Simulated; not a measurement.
# Ta2Ni: one candidate of a structure search, part 3 of 4

Aim: relax a trial structure of Ta2Ni and see where it ends.

DFT PBE, scalar-relativistic, plane waves, PAW. Earlier steps stand in the parts before.

### 4 Full relaxation

The end of the coarse run is made exact in the group found at a tolerance of 0.06 Å and reduced to its primitive cell. The moments had died out, so spin is switched off.

input.yaml

```yaml
crystal:
  lattice:
    - [2.7503988417, 0.0, 0.0]
    - [0.0, 5.5898824347, 0.0]
    - [0.0, 0.0, 6.5780321416]
  atoms:
    - { symbol: Ta, position: [0.0, 0.2521046699, 0.1911088835] }
    - { symbol: Ta, position: [0.5, 0.2478953301, 0.8088911165] }
    - { symbol: Ta, position: [0.5, 0.7521046699, 0.8088911165] }
    - { symbol: Ta, position: [0.0, 0.7478953301, 0.1911088835] }
    - { symbol: Ni, position: [0.0, 0.0, 0.5280479328] }
    - { symbol: Ni, position: [0.5, 0.5, 0.4719520672] }
basis:
  ecutwfc: 420
kpoints:
  mp_grid: { grid: [14, 8, 6] }
hamiltonian:
  xc: pbe
scf:
  occupations: { method: gaussian, width: 0.1 }
output:
  forces: true
  stress: true
  eigenvalues: true
  write_density: true
  write_potential: true
  elf: true
  volumetric_format: npy
relax:
  adjacent_minimum: "off"
  f_tol: 0.01
  max_steps: 80
  cell: { stress_tol: 0.05 }
```

Command:

```console
$ dft run input.yaml --threads 4 --pin off --max-ram 8192MiB --backend cpu --events-out ev --progress --plain --runs-dir out
```

Standard output:

```text
Warning: RAYON_NUM_THREADS=4 ignored (pool sized by the plan → 4); use --threads N
Engine: dft, x86_64-unknown-linux-gnu
Pseudopotentials: kind: paw
Pseudopotential: Ta, paw, valence charge 13, recommended cutoff 420 eV (normal), Ta.paw
Pseudopotential: Ni, paw, valence charge 18, recommended cutoff 420 eV (normal), Ni.paw
Functional definition: PBE
  parameter kappa = 0.804
  parameter beta = 0.06672455060314922
  exchange = pbe_x(kappa = kappa, mu = beta*pi^2/3)
  correlation = pbe_c(beta = beta)
Crystal: 6 atoms, lattice volume = 101.133 Å³
Basis set: ecut = 420 eV, 1975 PW (Γ), exchange–correlation on 40×80×90 points (8 copies of the dense FFT grid, shifted against one another)
Bands: 53, of which v1, the nominal top of the filled ones, is band 44 counted from 1 (43 counted from 0)
Symmetry: 8 space group operations
Space group: Pmmn (ITA 59), of the structure as read, at distance tolerance 4.7e-5 Å
k-points: 160 of 672
Non-local potential: Ta, projectors of the file, l = 0: 3, l = 1: 2, l = 2: 2, l = 3: 1
Non-local potential: Ni, projectors of the file, l = 0: 3, l = 1: 2, l = 2: 3, l = 3: 1
PAW form: soft (Blöchl's): semilocal exchange-correlation on the pseudo side does not see the compensation charge
PAW one-centre angular grid: Ta, 590 points (default); XC on 64 Gauss nodes
PAW one-centre angular grid: Ni, 590 points (default); XC on 64 Gauss nodes
Initial density: superposition of atomic densities (neutral atoms: chi_scale 0, normalization atom), corrected by the library's trained network
Initial wavefunctions: pseudopotential atomic-orbital guess
Functional: x = pbe(κ = 0.804, μ = 0.2195149727645171), c = pbe(β = 0.06672455060314922)
SCF iter   1: F=—  HF=-51406.210415 eV  |F-HF|=—  |Δ(HF+E_count)|=         —  Δρ=8.09e-3  dr2=8.68e-2  ethr=1.77e-3  ⟨swp⟩=4.9  Hψ=28392  notcnv=0
preconditioner: auto → Kerker (q_TF=auto, 2.666 Å⁻¹)  [metal: Δε(μ)=0.010 eV  Ē_g=4.158 eV  σ=0.100 eV  W_gap=0.06  n_scr=30 (ndim 8)  ℏωp=23.4 eV  f_vac=0.000  D(μ)=5.86/eV (n_scr^D=64)]
SCF iter   2: F=—  HF=-51406.203465 eV  |F-HF|=—  |Δ(HF+E_count)|=   6.95e-3  Δρ=4.32e-3  dr2=3.80e-2  ethr=9.86e-5  ⟨swp⟩=1.1  Hψ=9782  notcnv=0  defer=1
SCF iter   3: F=—  HF=-51406.198682 eV  |F-HF|=—  |Δ(HF+E_count)|=   4.78e-3  Δρ=5.96e-4  dr2=1.06e-3  ethr=4.32e-5  ⟨swp⟩=2.2  Hψ=10830  notcnv=0  defer=1
SCF iter   4: F=—  HF=-51406.198519 eV  |F-HF|=—  |Δ(HF+E_count)|=   1.63e-4  Δρ=3.61e-4  dr2=2.18e-4  ethr=1.20e-6  ⟨swp⟩=2.0  Hψ=12268  notcnv=0  defer=1
SCF iter   5: F=—  HF=-51406.198495 eV  |F-HF|=—  |Δ(HF+E_count)|=   2.33e-5  Δρ=1.21e-4  dr2=1.27e-5  ethr=2.48e-7  ⟨swp⟩=2.1  Hψ=10772  notcnv=0  defer=1
SCF iter   6: F=—  HF=-51406.198509 eV  |F-HF|=—  |Δ(HF+E_count)|=   1.34e-5  Δρ=5.15e-5  dr2=2.73e-6  ethr=1.44e-8  ⟨swp⟩=2.0  Hψ=12939  notcnv=0  defer=1
SCF iter   7: F=-51406.198508 eV  HF=-51406.198509 eV  |F-HF|=1.93e-8  |Δ(HF+E_count)|=   2.44e-7  Δρ=7.81e-6  dr2=5.15e-8  ethr=1.14e-10  ⟨swp⟩=12.0  Hψ=63670  notcnv=0
SCF 1 converged in 7 iterations: F = -51406.198508 eV  dr2 = 5.15e-8
relax step   1: F+E_penalty+E_count = -51406.19850850 eV  Δ(F+E_penalty+E_count) = +0.000e0 eV  max|allowed force component| = 6.807e-2 eV/Å  Δτ_max = 0.0000 Å  P = +0.222 GPa  Ω = 101.133 Å³  (7 SCF iters, dr2 threshold 1.00e-7 eV, accepted)
Crystal: 6 atoms, lattice volume = 101.337 Å³
Basis set: ecut = 420 eV, 1987 PW (Γ), exchange–correlation on 40×80×90 points (8 copies of the dense FFT grid, shifted against one another)
Initial density: handed on by an earlier stage of this run
Initial wavefunctions: those handed on with the density
iter 1 solved again at ethr=2.25e-5 eV; its pass at ethr=3.10e-3 eV (dr2=1.98e-2 eV) is discarded
SCF iter   1: F=—  HF=-51406.211607 eV  |F-HF|=—  |Δ(HF+E_count)|=         —  Δρ=4.24e-3  dr2=2.05e-2  ethr=2.25e-5  ⟨swp⟩=1.9  Hψ=39304  notcnv=0
preconditioner: auto → Kerker (q_TF=auto, 2.665 Å⁻¹)  [metal: Δε(μ)=0.003 eV  Ē_g=4.152 eV  σ=0.100 eV  W_gap=0.02  n_scr=30 (ndim 8)  ℏωp=23.3 eV  f_vac=0.000  D(μ)=5.81/eV (n_scr^D=64)]
SCF iter   2: F=—  HF=-51406.208526 eV  |F-HF|=—  |Δ(HF+E_count)|=   3.08e-3  Δρ=2.22e-3  dr2=6.73e-3  ethr=2.25e-5  ⟨swp⟩=1.0  Hψ=8480  notcnv=0
SCF iter   3: F=—  HF=-51406.206950 eV  |F-HF|=—  |Δ(HF+E_count)|=   1.58e-3  Δρ=5.60e-4  dr2=2.64e-4  ethr=7.65e-6  ⟨swp⟩=2.0  Hψ=11407  notcnv=0
SCF iter   4: F=—  HF=-51406.206915 eV  |F-HF|=—  |Δ(HF+E_count)|=   3.46e-5  Δρ=1.78e-4  dr2=2.87e-5  ethr=2.99e-7  ⟨swp⟩=2.0  Hψ=11947  notcnv=0
SCF iter   5: F=—  HF=-51406.206913 eV  |F-HF|=—  |Δ(HF+E_count)|=   2.20e-6  Δρ=3.57e-5  dr2=8.22e-7  ethr=3.26e-8  ⟨swp⟩=1.4  Hψ=8748  notcnv=0
SCF iter   6: F=-51406.206913 eV  HF=-51406.206913 eV  |F-HF|=7.26e-8  |Δ(HF+E_count)|=   1.10e-7  Δρ=1.27e-5  dr2=1.72e-7  ethr=6.82e-10  ⟨swp⟩=11.1  Hψ=65869  notcnv=0
SCF 2 converged in 6 iterations: F = -51406.206913 eV  dr2 = 1.72e-7
relax step   2: F+E_penalty+E_count = -51406.20691298 eV  Δ(F+E_penalty+E_count) = -8.404e-3 eV  max|allowed force component| = 1.467e-1 eV/Å  Δτ_max = 0.0140 Å  P = +0.425 GPa  Ω = 101.337 Å³  energy of the carried Pulay correction = -6.634e-5 eV  (6 SCF iters, dr2 threshold 6.00e-7 eV, accepted)
Crystal: 6 atoms, lattice volume = 101.950 Å³
Basis set: ecut = 420 eV, 1995 PW (Γ), exchange–correlation on 40×80×90 points (8 copies of the dense FFT grid, shifted against one another)
iter 1 solved again at ethr=3.94e-5 eV; its pass at ethr=3.10e-3 eV (dr2=3.47e-2 eV) is discarded
SCF iter   1: F=—  HF=-51406.216167 eV  |F-HF|=—  |Δ(HF+E_count)|=         —  Δρ=4.55e-3  dr2=3.44e-2  ethr=3.94e-5  ⟨swp⟩=1.4  Hψ=37121  notcnv=0
preconditioner: auto → Kerker (q_TF=auto, 2.662 Å⁻¹)  [metal: Δε(μ)=0.003 eV  Ē_g=4.146 eV  σ=0.100 eV  W_gap=0.02  n_scr=30 (ndim 8)  ℏωp=23.3 eV  f_vac=0.000  D(μ)=5.59/eV (n_scr^D=52)]
SCF iter   2: F=—  HF=-51406.214451 eV  |F-HF|=—  |Δ(HF+E_count)|=   1.72e-3  Δρ=1.76e-3  dr2=8.98e-3  ethr=3.91e-5  ⟨swp⟩=1.0  Hψ=8480  notcnv=0
SCF iter   3: F=—  HF=-51406.213590 eV  |F-HF|=—  |Δ(HF+E_count)|=   8.61e-4  Δρ=8.56e-4  dr2=1.31e-3  ethr=1.02e-5  ⟨swp⟩=1.0  Hψ=8483  notcnv=0
SCF iter   4: F=—  HF=-51406.213484 eV  |F-HF|=—  |Δ(HF+E_count)|=   1.06e-4  Δρ=2.70e-4  dr2=5.74e-5  ethr=1.48e-6  ⟨swp⟩=1.7  Hψ=9517  notcnv=0
SCF iter   5: F=—  HF=-51406.213498 eV  |F-HF|=—  |Δ(HF+E_count)|=   1.37e-5  Δρ=8.40e-5  dr2=5.97e-6  ethr=6.52e-8  ⟨swp⟩=2.0  Hψ=14367  notcnv=0
SCF iter   6: F=-51406.213497 eV  HF=-51406.213497 eV  |F-HF|=4.42e-7  |Δ(HF+E_count)|=   5.70e-7  Δρ=2.09e-5  dr2=5.90e-7  ethr=6.82e-10  ⟨swp⟩=10.1  Hψ=70923  notcnv=0
SCF 3 converged in 6 iterations: F = -51406.213497 eV  dr2 = 5.90e-7
relax step   3: F+E_penalty+E_count = -51406.21349662 eV  Δ(F+E_penalty+E_count) = -6.584e-3 eV  max|allowed force component| = 3.861e-2 eV/Å  Δτ_max = 0.0080 Å  P = -0.423 GPa  Ω = 101.950 Å³  energy of the carried Pulay correction = -2.651e-4 eV  (6 SCF iters, dr2 threshold 6.00e-7 eV, accepted)
[... 12 lines left out ...]
relax step   4: F+E_penalty+E_count = -51406.21571521 eV  Δ(F+E_penalty+E_count) = -2.219e-3 eV  max|allowed force component| = 1.727e-2 eV/Å  Δτ_max = 0.0058 Å  P = +0.105 GPa  Ω = 101.759 Å³  energy of the carried Pulay correction = -2.031e-4 eV  (6 SCF iters, dr2 threshold 6.00e-7 eV, accepted)
[... 11 lines left out ...]
relax step   5: F+E_penalty+E_count = -51406.21588649 eV  Δ(F+E_penalty+E_count) = -1.713e-4 eV  max|allowed force component| = 1.180e-2 eV/Å  Δτ_max = 0.0017 Å  P = +0.003 GPa  Ω = 101.810 Å³  energy of the carried Pulay correction = -2.199e-4 eV  (6 SCF iters, dr2 threshold 1.03e-7 eV, accepted)
[... 10 lines left out ...]
relax step   6: F+E_penalty+E_count = -51406.21592025 eV  Δ(F+E_penalty+E_count) = -3.376e-5 eV  max|allowed force component| = 3.427e-3 eV/Å  Δτ_max = 0.0013 Å  P = +0.006 GPa  Ω = 101.822 Å³  energy of the carried Pulay correction = -2.235e-4 eV  (6 SCF iters, dr2 threshold 8.70e-9 eV, accepted)
Initial wavefunctions: pseudopotential atomic-orbital guess (no wavefunctions were taken with the density)
iter 1 solved again at ethr=1.77e-7 eV; its pass at ethr=3.10e-3 eV (dr2=1.56e-4 eV) is discarded
SCF iter   1: F=—  HF=-51406.215898 eV  |F-HF|=—  |Δ(HF+E_count)|=         —  Δρ=3.16e-4  dr2=2.28e-6  ethr=1.77e-7  ⟨swp⟩=3.0  Hψ=51297  notcnv=0
preconditioner: auto → Kerker (q_TF=auto, 2.663 Å⁻¹)  [metal: Δε(μ)=0.014 eV  Ē_g=4.138 eV  σ=0.100 eV  W_gap=0.08  n_scr=30 (ndim 8)  ℏωp=23.3 eV  f_vac=0.000  D(μ)=5.21/eV (n_scr^D=48)]
SCF iter   2: F=—  HF=-51406.216134 eV  |F-HF|=—  |Δ(HF+E_count)|=   2.36e-4  Δρ=1.61e-4  dr2=6.39e-7  ethr=2.59e-9  ⟨swp⟩=1.8  Hψ=10236  notcnv=0
SCF iter   3: F=—  HF=-51406.216203 eV  |F-HF|=—  |Δ(HF+E_count)|=   6.92e-5  Δρ=5.68e-6  dr2=1.80e-8  ethr=7.26e-10  ⟨swp⟩=1.0  Hψ=8480  notcnv=0
SCF iter   4: F=—  HF=-51406.216203 eV  |F-HF|=—  |Δ(HF+E_count)|=   6.14e-9  Δρ=8.88e-7  dr2=3.03e-10  ethr=2.04e-11  ⟨swp⟩=2.0  Hψ=12474  notcnv=0
SCF iter   5: F=—  HF=-51406.216203 eV  |F-HF|=—  |Δ(HF+E_count)|=  2.55e-10  Δρ=4.64e-7  dr2=1.75e-10  ethr=1.00e-12  ⟨swp⟩=2.1  Hψ=12064  notcnv=0
SCF iter   6: F=-51406.216203 eV  HF=-51406.216203 eV  |F-HF|=1.46e-11  |Δ(HF+E_count)|=  5.82e-11  Δρ=5.53e-8  dr2=2.43e-12  ethr=1.00e-12  ⟨swp⟩=4.5  Hψ=38874  notcnv=0
SCF 7 converged in 6 iterations: F = -51406.216203 eV  dr2 = 2.43e-12
relax step   7: F+E_penalty+E_count = -51406.21620289 eV  Δ(F+E_penalty+E_count) = -2.826e-4 eV  max|allowed force component| = 3.484e-3 eV/Å  Δτ_max = 0.0000 Å  P = +0.010 GPa  Ω = 101.822 Å³  stress off target by 1.37e-2 GPa  SCF on the basis re-selected at this cell (its energy is not comparable with the rows above)  (6 SCF iters)
basis re-selected at this cell: Δ(F+E_penalty+E_count) = -2.826e-4 eV, ΔP = +0.004 GPa vs the last step (what re-selecting the basis moved, of the pressure what is left beyond the Pulay correction that the steps carried, after the strain that the cell walked since its last selection, with what the two solves' SCF thresholds leave and, on support functions, any second-order correction that the steps lacked; it is no measure of the basis error at this ecutwfc). This SCF's stress stands 1.37e-2 GPa from its target on what of the cell is left free (relax.cell.stress_tol is 5.00e-2 GPa) and its largest allowed force component is 3.48e-3 eV/Å (relax.f_tol is 1.00e-2 eV/Å): within both
SCF converged after 6 iterations
Free energy (F): -51406.216203 eV
Harris-Foulkes:  -51406.216203 eV  (|F-HF|=1.46e-11)
Internal energy: -51406.190161 eV  (E = F + TS)
E sigma→0 (E₀):  -51406.203182 eV
Entropy (-TS):   -0.026042 eV (-4.340 meV/atom)
Fermi energy:    17.151562 eV
--- Per-component energies (eV) ---
  E_band       = -1120.027255
  E_kinetic    = 2026.210803
  E_local      = -11384.702232  (includes V_loc(G=0)·N_el)
  E_nonlocal   = 1333.876123
  E_hartree    = 4721.630336
  E_xc         = -1040.608886
  E_vxc        = -1031.096462  (∫ρ·V_xc dr)
  E_paw        = -36848.718962  (= ΣΔE_a)
  E_vpaw       = -1507.577702  (= ΣTr[D̂ρ^β])
  E_aug_tail   = 0.001662  (compensation charges beyond the density's cutoff)
  E_ewald      = -10213.879005
  E_smearing   = -0.026042  (= −TS)
  E_closure    = -0.000000  (closes the sum)
  Σ components = -51406.216203   (vs F -51406.216203, Δ=0.00e0)
--- Forces (eV/Å), atoms counted from 1 ---
  atom   1  Ta    -0.00000000     0.00150804     0.00215424
  atom   2  Ta     0.00000000    -0.00150804    -0.00215424
  atom   3  Ta     0.00000000     0.00150804    -0.00215424
  atom   4  Ta    -0.00000000    -0.00150804     0.00215424
  atom   5  Ni     0.00000000     0.00000000     0.00348442
  atom   6  Ni    -0.00000000    -0.00000000    -0.00348442
  max |Σ_I F_I| component: 3.47e-18 eV/Å
--- Stress (GPa, compression-positive) ---
        0.004486       0.000000      -0.000000
        0.000000       0.013734      -0.000000
       -0.000000      -0.000000       0.011683
  P = ⅓ Tr σ = 0.0100 GPa (0.100 kbar)
--- Band table (eV; the first three rows and the last of 160) ---
  k-point 0: bands = ["-86.0076", "-86.0071", "-50.5057", "-50.4483", "-50.4449", "-50.3874", "-46.5680", "-46.5675", "-46.3667", "-46.3652", "-46.2739", "-46.2651", "-17.5164", "-17.4225", "-17.3845", "-17.2955", "-16.7314", "-16.6635", "-16.6046", "-16.5924", "-16.5386", "-16.5142", "-16.4425", "-16.3682", "9.0827", "12.0248", "12.6268", "12.8078", "12.9646", "13.8999", "14.0063", "14.2923", "14.9157", "15.0005", "15.1001", "15.1941", "15.5128", "15.5437", "15.5602", "15.6078", "15.9761", "16.1459", "16.4321", "17.0203", "17.0287", "17.2376", "18.7152", "18.9910", "19.1609", "19.1615", "19.6193", "19.9597", "20.2507"]
  k-point 1: bands = ["-86.0076", "-86.0071", "-50.5059", "-50.4482", "-50.4447", "-50.3875", "-46.5680", "-46.5675", "-46.3667", "-46.3652", "-46.2739", "-46.2651", "-17.5153", "-17.4200", "-17.3845", "-17.2942", "-16.7355", "-16.6648", "-16.6051", "-16.5924", "-16.5385", "-16.5140", "-16.4425", "-16.3683", "9.2253", "11.7233", "12.6966", "12.8513", "13.0091", "13.9274", "13.9970", "14.2399", "14.6467", "14.8550", "15.2760", "15.3394", "15.4154", "15.5282", "15.5568", "15.6196", "16.1439", "16.1692", "16.5153", "16.8838", "17.0895", "17.2486", "18.9046", "19.0027", "19.0920", "19.2240", "19.2973", "19.9235", "20.1847"]
  k-point 2: bands = ["-86.0076", "-86.0071", "-50.5063", "-50.4480", "-50.4443", "-50.3878", "-46.5680", "-46.5675", "-46.3667", "-46.3652", "-46.2738", "-46.2651", "-17.5131", "-17.4158", "-17.3835", "-17.2914", "-16.7440", "-16.6674", "-16.6060", "-16.5923", "-16.5381", "-16.5136", "-16.4425", "-16.3687", "9.6380", "11.0314", "12.9008", "12.9361", "13.0919", "13.8863", "13.9779", "14.1572", "14.3465", "14.8797", "15.1407", "15.3373", "15.4996", "15.5484", "15.5793", "15.6438", "16.1397", "16.4816", "16.5543", "16.6245", "17.2563", "17.2645", "18.2538", "19.2748", "19.3214", "19.3854", "19.6323", "19.8525", "20.0194"]
  k-point 159: bands = ["-86.0052", "-86.0052", "-50.3813", "-50.3813", "-50.3746", "-50.3746", "-46.5654", "-46.5654", "-46.3969", "-46.3969", "-46.2669", "-46.2669", "-17.5431", "-17.5431", "-17.5322", "-17.5322", "-16.9554", "-16.9554", "-16.8922", "-16.8922", "-16.8369", "-16.8369", "-16.8196", "-16.8196", "13.0993", "13.0993", "13.8591", "13.8591", "13.9123", "13.9123", "14.0601", "14.0601", "14.7962", "14.7962", "15.1035", "15.1035", "15.4603", "15.4603", "15.9379", "15.9379", "16.4781", "16.4781", "17.9159", "17.9159", "17.9896", "17.9896", "18.6265", "18.6265", "18.9053", "18.9053", "20.1356", "20.1356", "20.5345"]
--- Relaxed structure (6 steps of the walk, 6 accepted, 1 SCFs on fresh bases) ---
  F+E_penalty+E_count = -51406.21620289 eV   max|allowed force component| = 3.484e-3 eV/Å   (the final SCF, on the basis selected at the relaxed cell)
  cell:  # Å, volume = 101.8215 Å³
    - [2.7898835492642293, 9.123954047029082e-33, 3.638212205668918e-33]
    - [1.854343075238281e-32, 5.669907769236193, -2.214731330011347e-18]
    - [8.701384128004946e-33, -2.6062397633600723e-18, 6.4369105120461585]
  atoms:
    - { symbol: Ta, position: [5.105891903714351e-36, 0.2524413232297393, 0.18990848222481752] }
    - { symbol: Ta, position: [0.5, 0.24755867677026086, 0.8100915177751825] }
    - { symbol: Ta, position: [0.5, 0.7524413232297391, 0.8100915177751825] }
    - { symbol: Ta, position: [4.011772210061921e-35, 0.7475586767702612, 0.18990848222481752] }
    - { symbol: Ni, position: [5.1058919037146077e-36, 1.1042412164656775e-19, 0.5301342247802816] }
    - { symbol: Ni, position: [0.5, 0.5000000000000001, 0.46986577521971845] }
```

Wall time 65 s (4 threads of Intel Xeon Platinum 8488C (Sapphire Rapids), shared host); peak memory 0.97 GiB.

Relaxation path:

| step | energy from step 1 (eV/cell) | largest force component (eV/Å) | pressure (GPa) | volume (Å³) |
| --- | --- | --- | --- | --- |
| 1 | 0.0000 | 0.0681 | 0.22 | 101.13 |
| 2 | -0.0084 | 0.1467 | 0.43 | 101.34 |
| 3 | -0.0150 | 0.0386 | -0.42 | 101.95 |
| 4 | -0.0172 | 0.0173 | 0.11 | 101.76 |
| 5 | -0.0174 | 0.0118 | 0.00 | 101.81 |
| 6 | -0.0174 | 0.0034 | 0.01 | 101.82 |
| 7 | -0.0177 | 0.0035 | 0.01 | 101.82 |

Step 1 is the start. Step 7 repeats the geometry before it on a plane-wave basis chosen anew for that cell, so its energy need not be comparable with the rows above.

|  | before | after | change |
| --- | --- | --- | --- |
| a (Å) | 2.750 | 2.790 | +1.4 % |
| b (Å) | 5.590 | 5.670 | +1.4 % |
| c (Å) | 6.578 | 6.437 | -2.1 % |
| volume (Å³/atom) | 16.86 | 16.97 | +0.7 % |
| shortest distance (Å) | 2.626 | 2.616 | -0.4 % |
| space group (0.01 Å) | Pmmn | Pmmn | same |

The run keeps the 8 symmetry operations of the start, so it could not have lowered the symmetry.

Density in a lattice plane of the grid's cell (edges 5.67 and 6.44 Å, at 0.000 of the third edge), which holds Ta and Ni.

Values in e/Å³, 12 rows by 10 columns:
```
 0.16  0.20  0.33  0.33  0.20  0.15  0.20  0.33  0.33  0.20
 0.17  0.21  0.34  0.32  0.19  0.15  0.19  0.32  0.34  0.21
 0.23  0.25  0.29  0.24  0.16  0.14  0.16  0.24  0.29  0.25
 0.68  0.41  0.24  0.17  0.14  0.13  0.14  0.17  0.24  0.41
22.75  2.82  0.25  0.14  0.13  0.14  0.13  0.14  0.25  2.82
41.67  4.24  0.25  0.14  0.16  0.20  0.16  0.14  0.25  4.24
 1.85  0.62  0.23  0.18  0.21  0.24  0.21  0.18  0.23  0.62
 0.35  0.35  0.70  0.69  0.30  0.27  0.30  0.69  0.70  0.35
 0.32  0.89  4.04  4.10  1.03  0.34  1.03  4.10  4.04  0.89
 0.31  1.25  4.38  4.35  1.49  0.34  1.49  4.35  4.38  1.25
 0.21  0.38  2.10  2.18  0.46  0.22  0.46  2.18  2.10  0.38
 0.14  0.20  0.35  0.36  0.21  0.16  0.21  0.36  0.35  0.20
```
Columns run along the first of these edges and rows up along the second, over one cell in 10 and 12 even steps from the bottom left corner. Atoms in the plane (fractional): Ta at (0.25, 0.19), Ta at (0.75, 0.19), Ni at (0.00, 0.53).

ELF in the same plane.

Ten even steps from ' ' (0.09) to '@' (0.74):
```
++++++**%%%%%%%%**++++++++++**%%%%%%%%**++++
====++**##%%%%##**++++++++++**##%%%%##**++==
++======++++++++====++++++====++++++++======
++++==--------------==++==--------------==++
++++++==----::::::--==++==--::::::----==++++
::::--======--::----==++==----::--======--::
......::--==--------======--------==--::....
==--::..::------------::------------::..::--
@@**--....::::::::::::::::::::::::::....--**
%%**--....::::::::::::::::::::::::::....--**
==--::....::::::--------------::::::....::--
::::::::::......::--======--::......::::::::
====--::..::::....::==++==::....::::..::--==
**++::--**@@@@**--..--++--..--**@@@@**--::++
**====%%@@####%%##----==----##%%####@@%%====
++--**@@##    **@@**--==--**@@**    ##@@**--
==--++@@%%==--%%@@++::--::++@@%%--==%%@@++--
--::..++%%@@@@%%**::::--::::**%%@@@@%%++..::
--::....--==++--....::--::....--++==--....::
====------====------======------====------==
```
Columns run along the first of these edges and rows up along the second, over one cell in 22 and 20 even steps from the bottom left corner. Atoms in the plane (fractional): Ta at (0.25, 0.19), Ta at (0.75, 0.19), Ni at (0.00, 0.53).

Both are smooth fields of the valence electrons: close to the nuclei they are not physical.

The highest ELF values outside the cores: 0.71 between the atoms, 1.6 Å from Ta; 0.49 beside Ni, off the lines to its neighbours, 1.7 Å from Ni.

[end of part 3 of 4]
